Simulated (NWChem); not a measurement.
Molecule: sulfolane (C4H8O2S); SMILES O=S1(=O)CCCC1

```xyz
15

O      1.1809     0.4924     1.5188
S      0.0000     0.0000     0.7903
O     -1.1809    -0.4924     1.5188
C     -0.5280     1.2559    -0.4507
C      0.0496     0.7709    -1.7848
C     -0.0496    -0.7709    -1.7848
C      0.5280    -1.2559    -0.4507
H     -1.6212     1.2542    -0.4450
H     -0.1542     2.2253    -0.1154
H     -0.4899     1.2106    -2.6295
H      1.0997     1.0750    -1.8694
H      0.4899    -1.2106    -2.6295
H     -1.0997    -1.0750    -1.8694
H      0.1542    -2.2253    -0.1154
H      1.6212    -1.2542    -0.4450
```
Atoms are numbered in this order, from 1.

Program: NWChem. Pople sets run with spherical d functions. Coordinates come from a B3LYP/6-31G* (spherical d) optimisation. Total energies of different functionals are on different scales.

| level | energy (Ha) | highest occupied level (eV) | orbital gap (eV) | dipole (D) |
|---|---|---|---|---|
| B3LYP/6-31G* | -705.8121 | -7.52 | 8.93 | 5.27 |
| PBE/6-31G* | -705.2684 | -6.34 | 7.02 | 4.97 |
| revPBE/6-31G* | -705.6395 | -6.28 | 7.07 | 4.94 |
| PW6B95/6-31G* | -706.4906 | -7.89 | 9.59 | 5.32 |
| MPW1K/6-31G* | -705.7327 | -8.90 | 11.24 | 5.55 |
| TPSSh/6-31G* | -705.8363 | -6.99 | 8.25 | 5.18 |
| LC-BLYP (range parameter 0.33 per bohr)/6-31G* | -704.8465 | -9.95 | 13.65 | 5.33 |
| LC-wPBE (HJS exchange hole, range parameter 0.4 per bohr)/6-31G* | -705.4567 | -10.48 | 14.56 | 5.40 |
